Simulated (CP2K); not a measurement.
# PM6 run of ZrO2 (zirconia)

Aim: the energy change on altering one bond length of ZrO2 (zirconia) at PM6, from 2 runs. 

The calculation is run with CP2K 2026.2.

7 further runs of the same task are left out: 2 that didn't finish, 5 set aside as unsound or not needed.

## (1) The structure to begin with

The species is ZrO2 (3 atoms), meant as a singlet with charge 0. SMILES: `[O]=[Zr]=[O]`. Geometry: relaxed at PBE0-D4/def2-TZVP.

Bond lengths: O1–Zr2 1.761 Å, Zr2–O3 1.761 Å. Angles: O1–Zr2–O3 107.9°.

## (2) The energy at PM6

qs.inp

```
&GLOBAL
 PROJECT_NAME qs
 RUN_TYPE ENERGY
 PRINT_LEVEL MEDIUM
&END GLOBAL

&FORCE_EVAL
 METHOD QUICKSTEP
 &DFT
  CHARGE 0
  MULTIPLICITY 1
  &QS
   METHOD PM6
   EPS_DEFAULT 1.0E-10
   &SE
    &COULOMB
     CUTOFF [angstrom] 50
     RC_RANGE [angstrom] 0
    &END COULOMB
    &EXCHANGE
     CUTOFF [angstrom] 50
     RC_RANGE [angstrom] 0
    &END EXCHANGE
   &END SE
  &END QS
  &POISSON
   PERIODIC NONE
   POISSON_SOLVER ANALYTIC
  &END POISSON
  &SCF
   SCF_GUESS ATOMIC
   EPS_SCF 1.0E-06
   MAX_SCF 150
   ADDED_MOS 2
   &DIAGONALIZATION
    ALGORITHM STANDARD
   &END DIAGONALIZATION
   &MIXING
    METHOD DIRECT_P_MIXING
    ALPHA 0.4
   &END MIXING
   &SMEAR ON
    METHOD FERMI_DIRAC
    ELECTRONIC_TEMPERATURE [K] 300
   &END SMEAR
  &END SCF
  &PRINT
   &MOMENTS
    PERIODIC F
    REFERENCE COM
    MAX_MOMENT 1
   &END MOMENTS
   &MO ON
    ENERGIES T
    OCCUPATION_NUMBERS T
    NDIGITS 6
    &EACH
     QS_SCF 0
    &END EACH
    ADD_LAST NUMERIC
   &END MO
   &HIRSHFELD OFF
   &END HIRSHFELD
  &END PRINT
 &END DFT
 &SUBSYS
  &CELL
   ABC [angstrom] 11.7 12 11.1
   PERIODIC NONE
  &END CELL
  &COORD
   O      0.654500     1.252500     0.388400
   Zr     0.348500    -0.481700     0.351800
   O     -1.003000    -0.770800    -0.740100
  &END COORD
  &TOPOLOGY
   &CENTER_COORDINATES
   &END CENTER_COORDINATES
  &END TOPOLOGY
 &END SUBSYS
&END FORCE_EVAL
```

Launch:

```bash
OMP_NUM_THREADS=1 cp2k.psmp qs.inp > qs.out
```

What it wrote:

```text
CP2K| version string:                                       CP2K version 2026.2
[...]
 GLOBAL| Method name                                                        CP2K
[...]
 GLOBAL| Run type                                                         ENERGY
[...]
                             - Atoms:                                          3
[...]
                             - Spherical basis functions:                     17
[...]
 Number of electrons:                                                         16
[...]
     1 P_Mix/Diag. 0.40E+00    0.0     1.90596878       -20.6756914725 -2.07E+01
[...]
    17 DIIS/Diag.  0.10E-06    0.0     0.00000053       -23.5662540240 -4.06E-11
  *** SCF run converged in    17 steps ***
  Core-core repulsion energy [eV]:                            452.68329570163019
  Core Hamiltonian energy [eV]:                             -1110.16108473580607
  Two-electron integral energy [eV]:                           32.41480945198799
  Electronic energy [eV]:                                   -1093.95368000981216
  Electronic entropic energy:                                  -0.00000000000000
  Fermi energy:                                                -0.09987386385581
  Total energy [eV]:                                         -641.27038430818186
  Atomic reference energy [eV]:                               638.29382562705712
  Heat of formation [kcal/mol]:                               -68.64107927895118
[...]
 SE_DIPOLE| Moment [Debye]         -5.50483511       7.60882836      -5.55643385
 SE_DIPOLE| Derivative [a.u.]       0.00000000       0.00000000       0.00000000
 ENERGY| Total FORCE_EVAL ( QS ) energy [hartree]            -23.566254024000127
[...]
```

Run time: 0.24 s. Hardware: 1 thread of Arm Neoverse V2, shared host.

## (3) The distorted shape at the same level

Edit qs.inp of step 2 so:

```diff
@@ -1,3 +1,3 @@
 &GLOBAL
- PROJECT_NAME qs
+ PROJECT qs
  RUN_TYPE ENERGY
@@ -7,6 +7,4 @@
 &FORCE_EVAL
- METHOD QUICKSTEP
+ METHOD Quickstep
  &DFT
-  CHARGE 0
-  MULTIPLICITY 1
   &QS
@@ -67,3 +65,3 @@
   &CELL
-   ABC [angstrom] 11.7 12 11.1
+   ABC 11.7 12.3 11.1
    PERIODIC NONE
@@ -71,3 +69,3 @@
   &COORD
-   O      0.654500     1.252500     0.388400
+   O      0.700404     1.512654     0.393891
    Zr     0.348500    -0.481700     0.351800
```

Launch:

```bash
OMP_NUM_THREADS=1 cp2k.psmp -i qs.inp -o qs.out
```

What it wrote:

```text
CP2K| version string:                                       CP2K version 2026.2
[...]
 GLOBAL| Method name                                                        CP2K
[...]
 GLOBAL| Run type                                                         ENERGY
[...]
                             - Atoms:                                          3
[...]
                             - Spherical basis functions:                     17
[...]
 Number of electrons:                                                         16
[...]
     1 P_Mix/Diag. 0.40E+00    0.0     1.91401506       -20.8838529667 -2.09E+01
[...]
    18 DIIS/Diag.  0.20E-06    0.0     0.00000060       -23.5416732664 -6.69E-12
  *** SCF run converged in    18 steps ***
  Core-core repulsion energy [eV]:                            428.78370644064114
  Core Hamiltonian energy [eV]:                             -1109.39406401360020
  Two-electron integral energy [eV]:                           80.01769939204046
  Electronic energy [eV]:                                   -1069.38521431757977
  Electronic entropic energy:                                  -0.00000000000000
  Fermi energy:                                                -0.10664529004571
  Total energy [eV]:                                         -640.60150787693874
  Atomic reference energy [eV]:                               638.29382562705712
  Heat of formation [kcal/mol]:                               -53.21642112054479
[...]
 SE_DIPOLE| Moment [Debye]         -5.30352811       8.92358919      -5.55430004
 SE_DIPOLE| Derivative [a.u.]       0.00000000       0.00000000       0.00000000
 ENERGY| Total FORCE_EVAL ( QS ) energy [hartree]            -23.541673266374232
[...]
```

Wall time 0.22 s (1 thread of Arm Neoverse V2, shared host).

## (4) Summary of results

Level: PM6.

| quantity | value |
| --- | --- |
| first shape: total energy | -23.56625 Eh |
| first shape: dipole moment | 10.91 D |
| first shape: HOMO energy | -9.30 eV |
| first shape: LUMO energy | -1.82 eV |
| first shape: HOMO–LUMO gap | 7.48 eV |
| first shape: heat of formation | -68.6 kcal/mol |
| distorted shape: total energy | -23.54167 Eh |
| distorted shape: dipole moment | 11.77 D |
| distorted shape: HOMO energy | -8.82 eV |
| distorted shape: LUMO energy | -2.01 eV |
| distorted shape: HOMO–LUMO gap | 6.81 eV |
| distorted shape: heat of formation | -53.2 kcal/mol |
| energy change with the O1–Zr2 bond stretched from 1.761 to 2.026 Å | 0.669 eV |

What this shows: With the O1–Zr2 bond stretched from 1.761 to 2.026 Å the energy rises by 0.67 eV (64.5 kJ/mol). The first shape isn't relaxed at this level, so the change isn't measured from a minimum.
